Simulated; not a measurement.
# Ba3Mn: a trial structure relaxed

Where does Ba3Mn go from the start given, Cu3Au (L1_2) type (Pm-3m, No. 221)?

Computed with an electronic-structure code (DFT PBE, scalar-relativistic, plane waves, PAW, unless a step's input says otherwise).

**1. The starting structure**

Symmetry: Pm-3m, No. 221, cubic system. The conventional cell has a = 4.975 Å, b = 4.975 Å, c = 4.975 Å, α = 90.00°, β = 90.00°, γ = 90.00°. Ba (site symmetry 4/mmm) is surrounded by 8 Ba at 3.52 Å and 4 Mn at 3.52 Å. Around Mn (site symmetry m-3m) lie 12 Ba at 3.52 Å.

Coordinates:

```
CELL_PARAMETERS angstrom
4.97523 0.00000 0.00000
0.00000 4.97523 0.00000
0.00000 0.00000 4.97523
ATOMIC_POSITIONS crystal
Ba 0.00000 0.50000 0.50000
Ba 0.50000 0.00000 0.50000
Ba 0.50000 0.50000 0.00000
Mn 0.00000 0.00000 0.00000
```

**2. Probe: one point at the start**

File input.yaml:

```yaml
crystal:
  lattice:
    - [4.9752268092, 0.0, 0.0]
    - [0.0, 4.9752268092, 0.0]
    - [0.0, 0.0, 4.9752268092]
  atoms:
    - { symbol: Ba, position: [0.0, 0.5, 0.5] }
    - { symbol: Ba, position: [0.5, 0.0, 0.5] }
    - { symbol: Ba, position: [0.5, 0.5, 0.0] }
    - { symbol: Mn, position: [0.0, 0.0, 0.0], spin: 4.0 }
basis:
  ecutwfc: 420
kpoints:
  mp_grid: { grid: [4, 4, 4] }
hamiltonian:
  xc: pbe
scf:
  occupations: { method: gaussian, width: 0.1 }
  lower_state_search: "off"
output:
  forces: true
  stress: true
  eigenvalues: true
  populations: true
magnetization:
  spin_polarized: true
```

The run is started by

```console
$ dft run input.yaml --threads 1 --pin off --max-ram 2560MiB --backend cpu --events-out ev --progress --plain --runs-dir out
```

What it wrote, shortened:

```text
[...]
SCF converged after 15 iterations
an eigenvalue changed by more than its tolerance at an iteration that met the thresholds in force, so the SCF went on 1 time: the last check found none over its tolerance
Magnetization: 2.3740 μB (23.6870 up, 21.3130 down)
Absolute magnetization: 5.6429 μB (∫|ρ↑−ρ↓|, with the PAW one-centre terms)
Spin contamination: 1.5191 ħ² per cell (⟨S²⟩ above its minimum at these occupations)
Per-site moments (μB) at R_I (Å): [(-0.28216291890321277, 1.4511818535746521), (-0.28216291890321205, 1.4511818535746521), (-0.28216291890321266, 1.4511818535746521), (3.991675120874619, 1.4511818535746521)]
Free energy (F): -21744.366622 eV
[...]
--- Forces (eV/Å), atoms counted from 1 ---
  atom   1  Ba     0.00000000    -0.00000000    -0.00000000
  atom   2  Ba     0.00000000    -0.00000000     0.00000000
  atom   3  Ba     0.00000000    -0.00000000     0.00000000
  atom   4  Mn    -0.00000000    -0.00000000    -0.00000000
[...]
--- Stress (GPa, compression-positive) ---
        8.058466       0.000000       0.000000
        0.000000       8.058466       0.000000
        0.000000       0.000000       8.058466
  P = ⅓ Tr σ = 8.0585 GPa (80.585 kbar)
--- Band table (eV; the first three rows and the last of 20) ---
[...]
--- Löwdin populations: 4 sites ---
  site symbol       q [e]    m [muB]
     0     Ba      8.7407    -0.1769
     1     Ba      8.7407    -0.1769
     2     Ba      8.7407    -0.1769
     3     Mn     15.2068     4.0805
  spilling = 0.079360 (of n_electrons = 45.000000)
```

Wall time 4.6 s (1 thread of Intel Xeon 6975P-C (Granite Rapids), shared host); peak memory 0.47 GiB.

Site by site:

| atom | moment in the atom's sphere (μB) | Löwdin electrons |
| --- | --- | --- |
| Ba1 | -0.28 | 8.74 |
| Ba2 | -0.28 | 8.74 |
| Ba3 | -0.28 | 8.74 |
| Mn4 | 3.99 | 15.21 |

The Löwdin counts miss 3.57 of the 45 electrons, which the atomic orbitals do not span, so they are no charges.

The probe gives pressure 8.1 GPa, largest force 0.00 eV/Å, gap on this mesh none (metal). Stress or forces are large, so a loose relaxation on a coarse mesh comes first.

**3. Coarse relaxation**

File input.yaml:

```yaml
crystal:
  lattice:
    - [4.9752268092, 0.0, 0.0]
    - [0.0, 4.9752268092, 0.0]
    - [0.0, 0.0, 4.9752268092]
  atoms:
    - { symbol: Ba, position: [0.0, 0.5, 0.5], spin: -0.31 }
    - { symbol: Ba, position: [0.5, 0.0, 0.5], spin: -0.31 }
    - { symbol: Ba, position: [0.5, 0.5, 0.0], spin: -0.31 }
    - { symbol: Mn, position: [0.0, 0.0, 0.0], spin: 4.39 }
basis:
  ecutwfc: 420
kpoints:
  mp_grid: { grid: [4, 4, 4] }
hamiltonian:
  xc: pbe
scf:
  occupations: { method: gaussian, width: 0.1 }
  lower_state_search: "off"
output:
  forces: true
  stress: true
  eigenvalues: true
  populations: true
magnetization:
  spin_polarized: true
relax:
  adjacent_minimum: "off"
  f_tol: 0.04
  max_steps: 70
  cell: { stress_tol: 0.4 }
```

The run is started by

```console
$ dft run input.yaml --threads 1 --pin off --max-ram 2560MiB --backend cpu --events-out ev --progress --plain --runs-dir out
```

What it wrote:

```text
Warning: RAYON_NUM_THREADS=1 ignored (pool sized by the plan → 1); use --threads N
Engine: dft, x86_64-unknown-linux-gnu
Pseudopotentials: kind: paw
Pseudopotential: Ba, paw, valence charge 10, recommended cutoff 420 eV (normal), Ba.paw
Pseudopotential: Mn, paw, valence charge 15, recommended cutoff 420 eV (normal), Mn.paw
Functional definition: PBE
  parameter kappa = 0.804
  parameter beta = 0.06672455060314922
  exchange = pbe_x(kappa = kappa, mu = beta*pi^2/3)
  correlation = pbe_c(beta = beta)
Crystal: 4 atoms, lattice volume = 123.151 Å³
Basis set: ecut = 420 eV, 2469 PW (Γ), exchange–correlation on 72×72×72 points (8 copies of the dense FFT grid, shifted against one another)
Bands: 31, of which v1, the nominal top of the filled ones, is band 23 counted from 1 (22 counted from 0)
Symmetry: 48 space group operations
Space group: Pm-3m (ITA 221), of the structure as read, at distance tolerance 5.0e-5 Å
Magnetic group: BNS 221.92 (UNI 1594), of the structure as read, at distance tolerance 5.0e-5 Å
k-points: 10 of 64
Non-local potential: Ba, projectors of the file, l = 0: 3, l = 1: 2, l = 2: 2, l = 3: 2
Non-local potential: Mn, projectors of the file, l = 0: 3, l = 1: 2, l = 2: 3, l = 3: 1
PAW form: soft (Blöchl's): semilocal exchange-correlation on the pseudo side does not see the compensation charge
PAW one-centre angular grid: Ba, 194 points (default); XC on 64 Gauss nodes
PAW one-centre angular grid: Mn, 590 points (default); XC on 64 Gauss nodes
Initial density: superposition of atomic densities (chi_scale 0.1, normalization cell, long waves kept (reshape's long-wave potential 0.00 eV rms))
Starting moments: Σ|m| = 5.32 μB on 4 of 4 sites
Initial wavefunctions: pseudopotential atomic-orbital guess
Functional: x = pbe(κ = 0.804, μ = 0.2195149727645171), c = pbe(β = 0.06672455060314922)
SCF iter   1: F=—  HF=-21745.364796 eV  |F-HF|=—  |Δ(HF+E_count)|=         —  Δρ=5.84e-2 (↑5.84e-2 ↓2.35e-2)  dr2=1.32e1  dr2_m=5.88e-1  M=3.582 μB ∫|m|=4.723 μB  β_m=0.30  ethr=3.10e-3  ⟨swp⟩=8.7  Hψ=3205  notcnv=0
preconditioner: auto → Kerker (q_TF=auto, 2.307 Å⁻¹)  [metal: Δε(μ)=0.038 eV  Ē_g=10.033 eV  σ=0.100 eV  W_gap=0.21  n_scr=26 (ndim 8)  ℏωp=18.6 eV  f_vac=0.000  D(μ)=7.81/eV (n_scr^D=80)]
spin=Collinear: Kerker preconditioning applied to the charge; magnetization (m = ρ↑ − ρ↓) channel mixes plain (no charge-response kernel on spin).
SCF iter   2: F=—  HF=-21744.435055 eV  |F-HF|=—  |Δ(HF+E_count)|=   9.30e-1  Δρ=2.98e-2 (↑1.64e-2 ↓2.98e-2)  dr2=1.90e0  dr2_m=9.73e-2  M=3.070 μB ∫|m|=4.723 μB  β_m=0.30  ethr=3.10e-3  ⟨swp⟩=3.6  Hψ=1511  notcnv=0  defer=38
SCF iter   3: F=—  HF=-21744.348344 eV  |F-HF|=—  |Δ(HF+E_count)|=   8.67e-2  Δρ=1.06e-2 (↑7.64e-3 ↓1.06e-2)  dr2=1.11e0  dr2_m=2.97e-2  M=3.315 μB ∫|m|=5.071 μB  β_m=0.30  ethr=3.10e-3  ⟨swp⟩=2.6  Hψ=933  notcnv=0  defer=42
SCF iter   4: F=—  HF=-21744.511420 eV  |F-HF|=—  |Δ(HF+E_count)|=   1.63e-1  Δρ=4.46e-2 (↑7.43e-3 ↓4.46e-2)  dr2=5.20e0  dr2_m=4.69e-1  M=2.599 μB ∫|m|=4.310 μB  β_m=0.30  ethr=2.46e-3  ⟨swp⟩=3.0  Hψ=1033  notcnv=0  defer=42
SCF iter   5: F=—  HF=-21744.295757 eV  |F-HF|=—  |Δ(HF+E_count)|=   2.16e-1  Δρ=6.77e-3 (↑4.25e-3 ↓6.77e-3)  dr2=1.24e-1  dr2_m=1.87e-2  M=2.830 μB ∫|m|=5.175 μB  β_m=1.00  ethr=2.46e-3  ⟨swp⟩=2.5  Hψ=1048  notcnv=0  defer=39
SCF iter   6: F=—  HF=-21744.349325 eV  |F-HF|=—  |Δ(HF+E_count)|=   5.36e-2  Δρ=2.46e-3 (↑2.34e-3 ↓2.46e-3)  dr2=3.29e-2  dr2_m=3.18e-3  M=2.501 μB ∫|m|=5.428 μB  β_m=0.30  ethr=2.75e-4  ⟨swp⟩=2.1  Hψ=1159  notcnv=0  defer=40
SCF iter   7: F=—  HF=-21744.354613 eV  |F-HF|=—  |Δ(HF+E_count)|=   5.29e-3  Δρ=1.94e-3 (↑1.94e-3 ↓1.29e-3)  dr2=8.49e-3  dr2_m=1.93e-3  M=2.482 μB ∫|m|=5.478 μB  β_m=1.00  ethr=7.32e-5  ⟨swp⟩=1.6  Hψ=695  notcnv=0  defer=40
SCF iter   8: F=—  HF=-21744.364554 eV  |F-HF|=—  |Δ(HF+E_count)|=   9.94e-3  Δρ=1.32e-3 (↑1.32e-3 ↓8.20e-4)  dr2=3.76e-4  dr2_m=1.22e-3  M=2.413 μB ∫|m|=5.581 μB  β_m=1.00  ethr=1.89e-5  ⟨swp⟩=2.1  Hψ=1016  notcnv=0  defer=38
SCF iter   9: F=—  HF=-21744.365282 eV  |F-HF|=—  |Δ(HF+E_count)|=   7.28e-4  Δρ=3.50e-4 (↑3.50e-4 ↓2.15e-4)  dr2=3.35e-4  dr2_m=6.43e-5  M=2.388 μB ∫|m|=5.614 μB  β_m=1.00  ethr=8.35e-7  ⟨swp⟩=2.1  Hψ=1101  notcnv=0  defer=38
SCF iter  10: F=—  HF=-21744.366072 eV  |F-HF|=—  |Δ(HF+E_count)|=   7.90e-4  Δρ=5.90e-4 (↑5.20e-4 ↓5.90e-4)  dr2=2.28e-3  dr2_m=7.43e-6  M=2.373 μB ∫|m|=5.618 μB  β_m=0.30  ethr=7.45e-7  ⟨swp⟩=2.0  Hψ=806  notcnv=0  defer=38
Mixer restart at iter 10: flushing history
spin-set hold released at iteration 10 (site moments contracting): the magnetisation degrees of freedom join the quasi-Newton model from the next iteration; the mixer history was flushed
SCF iter  11: F=—  HF=-21744.366320 eV  |F-HF|=—  |Δ(HF+E_count)|=   2.48e-4  Δρ=3.74e-4 (↑1.41e-4 ↓3.74e-4)  dr2=1.45e-4  dr2_m=4.33e-5  M=2.380 μB ∫|m|=5.631 μB  β_m=0.38  ethr=7.45e-7  ⟨swp⟩=2.0  Hψ=878  notcnv=0  defer=38
SCF iter  12: F=—  HF=-21744.366497 eV  |F-HF|=—  |Δ(HF+E_count)|=   1.78e-4  Δρ=3.66e-4 (↑3.66e-4 ↓2.15e-4)  dr2=5.58e-4  dr2_m=8.54e-6  M=2.374 μB ∫|m|=5.628 μB  β_m=0.51  ethr=3.22e-7  ⟨swp⟩=2.0  Hψ=1027  notcnv=0  defer=38
SCF iter  13: F=—  HF=-21744.366619 eV  |F-HF|=—  |Δ(HF+E_count)|=   1.21e-4  Δρ=2.60e-4 (↑4.60e-5 ↓2.60e-4)  dr2=9.12e-5  dr2_m=2.58e-5  M=2.377 μB ∫|m|=5.641 μB  β_m=0.76  ethr=3.22e-7  ⟨swp⟩=2.0  Hψ=713  notcnv=0  defer=38
SCF iter  14: F=—  HF=-21744.366622 eV  |F-HF|=—  |Δ(HF+E_count)|=   3.25e-6  Δρ=3.03e-5 (↑1.35e-5 ↓3.03e-5)  dr2=1.68e-6  dr2_m=4.74e-7  M=2.375 μB ∫|m|=5.642 μB  β_m=0.88  ethr=2.03e-7  ⟨swp⟩=1.9  Hψ=692  notcnv=0  defer=38
SCF iter  15: F=—  HF=-21744.366622 eV  |F-HF|=—  |Δ(HF+E_count)|=   2.33e-8  Δρ=1.20e-5 (↑7.42e-6 ↓1.20e-5)  dr2=4.04e-7  dr2_m=1.29e-8  M=2.374 μB ∫|m|=5.643 μB  β_m=0.94  ethr=3.74e-9  ⟨swp⟩=2.0  Hψ=1008  notcnv=0  defer=38
SCF iter  16: F=-21744.366622 eV  HF=-21744.366622 eV  |F-HF|=2.25e-8  |Δ(HF+E_count)|=   1.29e-8  Δρ=2.49e-6 (↑1.15e-6 ↓2.49e-6)  dr2=3.10e-8  dr2_m=1.05e-9  M=2.374 μB ∫|m|=5.643 μB  ethr=2.22e-10  ⟨swp⟩=9.8  Hψ=2891  notcnv=0
SCF 1 converged in 16 iterations: F = -21744.366622 eV  dr2 = 3.10e-8
relax step   1: F+E_penalty+E_count = -21744.36662186 eV  Δ(F+E_penalty+E_count) = +0.000e0 eV  max|allowed force component| = 1.229e-29 eV/Å  Δτ_max = 0.0000 Å  P = +8.058 GPa  Ω = 123.151 Å³  (16 SCF iters, dr2 threshold 1.00e-7 eV, accepted)
[... 23 lines left out ...]
relax step   2: F+E_penalty+E_count = -21745.05467040 eV  Δ(F+E_penalty+E_count) = -6.880e-1 eV  max|allowed force component| = 1.604e-29 eV/Å  Δτ_max = 0.0000 Å  P = +3.974 GPa  Ω = 142.054 Å³  energy of the carried Pulay correction = -1.006e-3 eV  (12 SCF iters, dr2 threshold 4.00e-7 eV, accepted)
[... 20 lines left out ...]
relax step   3: F+E_penalty+E_count = -21745.39607980 eV  Δ(F+E_penalty+E_count) = -3.414e-1 eV  max|allowed force component| = 3.195e-29 eV/Å  Δτ_max = 0.0000 Å  P = +1.604 GPa  Ω = 162.304 Å³  energy of the carried Pulay correction = -1.937e-3 eV  (14 SCF iters, dr2 threshold 4.00e-7 eV, accepted)
[... 19 lines left out ...]
relax step   4: F+E_penalty+E_count = -21745.46984823 eV  Δ(F+E_penalty+E_count) = -7.377e-2 eV  max|allowed force component| = 8.546e-30 eV/Å  Δτ_max = 0.0000 Å  P = -0.176 GPa  Ω = 179.593 Å³  energy of the carried Pulay correction = -2.635e-3 eV  (11 SCF iters, dr2 threshold 4.00e-7 eV, accepted)
[... 14 lines left out ...]
relax step   5: F+E_penalty+E_count = -21745.51087989 eV  Δ(F+E_penalty+E_count) = -4.103e-2 eV  max|allowed force component| = 1.689e-29 eV/Å  Δτ_max = 0.0000 Å  P = +0.261 GPa  Ω = 179.593 Å³  stress off target by 2.61e-1 GPa  SCF on the basis re-selected at this cell (its energy is not comparable with the rows above)  (8 SCF iters)
basis re-selected at this cell: Δ(F+E_penalty+E_count) = -4.103e-2 eV, ΔP = +0.437 GPa vs the last step (what re-selecting the basis moved, of the pressure what is left beyond the Pulay correction that the steps carried, after the strain that the cell walked since its last selection, with what the two solves' SCF thresholds leave and, on support functions, any second-order correction that the steps lacked; it is no measure of the basis error at this ecutwfc). The dense FFT grid was sized anew with the basis: this SCF ran on 40×40×40 points, the steps before it on 36×36×36, so part of this shift can come from that change (see relax.cell in the input reference). This SCF's stress stands 2.61e-1 GPa from its target on what of the cell is left free (relax.cell.stress_tol is 4.00e-1 GPa) and its largest allowed force component is 1.69e-29 eV/Å (relax.f_tol is 4.00e-2 eV/Å): within both
SCF converged after 8 iterations
Magnetization: 3.7742 μB (24.3871 up, 20.6129 down)
Absolute magnetization: 5.4130 μB (∫|ρ↑−ρ↓|, with the PAW one-centre terms)
Spin contamination: 0.8034 ħ² per cell (⟨S²⟩ above its minimum at these occupations)
Per-site moments (μB) at R_I (Å): [(-0.1530910402013631, 1.645655570215949), (-0.15309104020136236, 1.645655570215949), (-0.15309104020136352, 1.645655570215949), (4.571798568064474, 1.645655570215949)]
Free energy (F): -21745.510880 eV
Harris-Foulkes:  -21745.510880 eV  (|F-HF|=6.95e-10)
Internal energy: -21745.483691 eV  (E = F + TS)
E sigma→0 (E₀):  -21745.497285 eV
Entropy (-TS):   -0.027189 eV (-6.797 meV/atom)
Fermi energy:    7.474036 eV
--- Per-component energies (eV) ---
  E_band       = -554.352341
  E_kinetic    = 799.235984
  E_local      = -3897.228021  (includes V_loc(G=0)·N_el)
  E_nonlocal   = 424.191931
  E_hartree    = 1539.168348
  E_xc         = -611.021338
  E_vxc        = -543.414465  (∫ρ·V_xc dr)
  E_paw        = -16983.893101  (= ΣΔE_a)
  E_vpaw       = -415.476329  (= ΣTr[D̂ρ^β])
  E_aug_tail   = -0.000015  (compensation charges beyond the density's cutoff)
  E_ewald      = -3015.937479
  E_smearing   = -0.027189  (= −TS)
  E_closure    = -0.000000  (closes the sum)
  Σ components = -21745.510880   (vs F -21745.510880, Δ=0.00e0)
--- Forces (eV/Å), atoms counted from 1 ---
  atom   1  Ba    -0.00000000    -0.00000000     0.00000000
  atom   2  Ba     0.00000000    -0.00000000    -0.00000000
  atom   3  Ba    -0.00000000    -0.00000000    -0.00000000
  atom   4  Mn    -0.00000000     0.00000000     0.00000000
  max |Σ_I F_I| component: 1.59e-29 eV/Å
--- Stress (GPa, compression-positive) ---
        0.260536      -0.000000      -0.000000
       -0.000000       0.260536      -0.000000
       -0.000000      -0.000000       0.260536
  P = ⅓ Tr σ = 0.2605 GPa (2.605 kbar)
--- Band table (eV; the first three rows and the last of 20) ---
  k-point 0 ↑: bands = ["-74.4579", "-43.1937", "-43.1937", "-43.1937", "-21.0580", "-20.8989", "-20.8989", "-6.6222", "-6.6222", "-6.6222", "-6.0690", "-6.0690", "-6.0690", "-5.8215", "-5.8215", "-5.8215", "3.8034", "4.3635", "4.3635", "4.4056", "4.4056", "4.4056", "5.8397", "7.7904", "7.7904", "7.8873", "7.8873", "7.8873", "9.3111", "9.3111", "9.3111"]
[... 3 lines left out ...]
--- Relaxed structure (4 steps of the walk, 4 accepted, 1 SCFs on fresh bases) ---
  F+E_penalty+E_count = -21745.51087989 eV   max|allowed force component| = 1.689e-29 eV/Å   (the final SCF, on the basis selected at the relaxed cell)
  cell:  # Å, volume = 179.5932 Å³
    - [5.641959821561757, -5.1358131850326295e-34, -8.9876730738071e-34]
    - [5.1358131850326295e-34, 5.641959821561758, 0.0]
    - [1.2839532962581572e-34, 0.0, 5.641959821561757]
  atoms:
    - { symbol: Ba, position: [-1.3709931522657418e-35, 0.5, 0.49999999999999994] }
    - { symbol: Ba, position: [0.49999999999999994, -5.6452659208715924e-36, 0.49999999999999994] }
    - { symbol: Ba, position: [0.49999999999999994, 0.5, -6.048499201170981e-36] }
    - { symbol: Mn, position: [-1.3709931522600932e-35, -4.032332801263042e-37, -1.209699840231851e-36] }
--- Löwdin populations: 4 sites ---
  site symbol       q [e]    m [muB]
     0     Ba      9.1102    -0.0811
     1     Ba      9.1102    -0.0811
     2     Ba      9.1102    -0.0811
     3     Mn     15.0027     4.5638
  spilling = 0.059260 (of n_electrons = 45.000000)
```

Wall time 24 s (1 thread of Intel Xeon 6975P-C (Granite Rapids), shared host); peak memory 0.53 GiB.

The steps of the relaxation:

| step | energy from step 1 (eV/cell) | largest force component (eV/Å) | pressure (GPa) | volume (Å³) |
| --- | --- | --- | --- | --- |
| 1 | 0.0000 | 0.0000 | 8.06 | 123.15 |
| 2 | -0.6880 | 0.0000 | 3.97 | 142.05 |
| 3 | -1.0295 | 0.0000 | 1.60 | 162.30 |
| 4 | -1.1032 | 0.0000 | -0.18 | 179.59 |
| 5 | -1.1443 | 0.0000 | 0.26 | 179.59 |

Step 1 is the start. Step 5 repeats the geometry before it on a plane-wave basis chosen anew for that cell, so its energy need not be comparable with the rows above.

|  | before | after | change |
| --- | --- | --- | --- |
| a (Å) | 4.975 | 5.642 | +13.4 % |
| b (Å) | 4.975 | 5.642 | +13.4 % |
| c (Å) | 4.975 | 5.642 | +13.4 % |
| volume (Å³/atom) | 30.79 | 44.90 | +45.8 % |
| shortest distance (Å) | 3.518 | 3.989 | +13.4 % |
| space group (0.01 Å) | Pm-3m | Pm-3m | same |

Forces and stress were held to the start's 48 operations: a distortion of lower symmetry was not tested.

Site by site:

| atom | moment in the atom's sphere (μB) | Löwdin electrons |
| --- | --- | --- |
| Ba1 | -0.15 | 9.11 |
| Ba2 | -0.15 | 9.11 |
| Ba3 | -0.15 | 9.11 |
| Mn4 | 4.57 | 15.00 |

The Löwdin counts miss 2.67 of the 45 electrons, which the atomic orbitals do not span, so they are no charges.

(Part 1 of 4 ends here.)
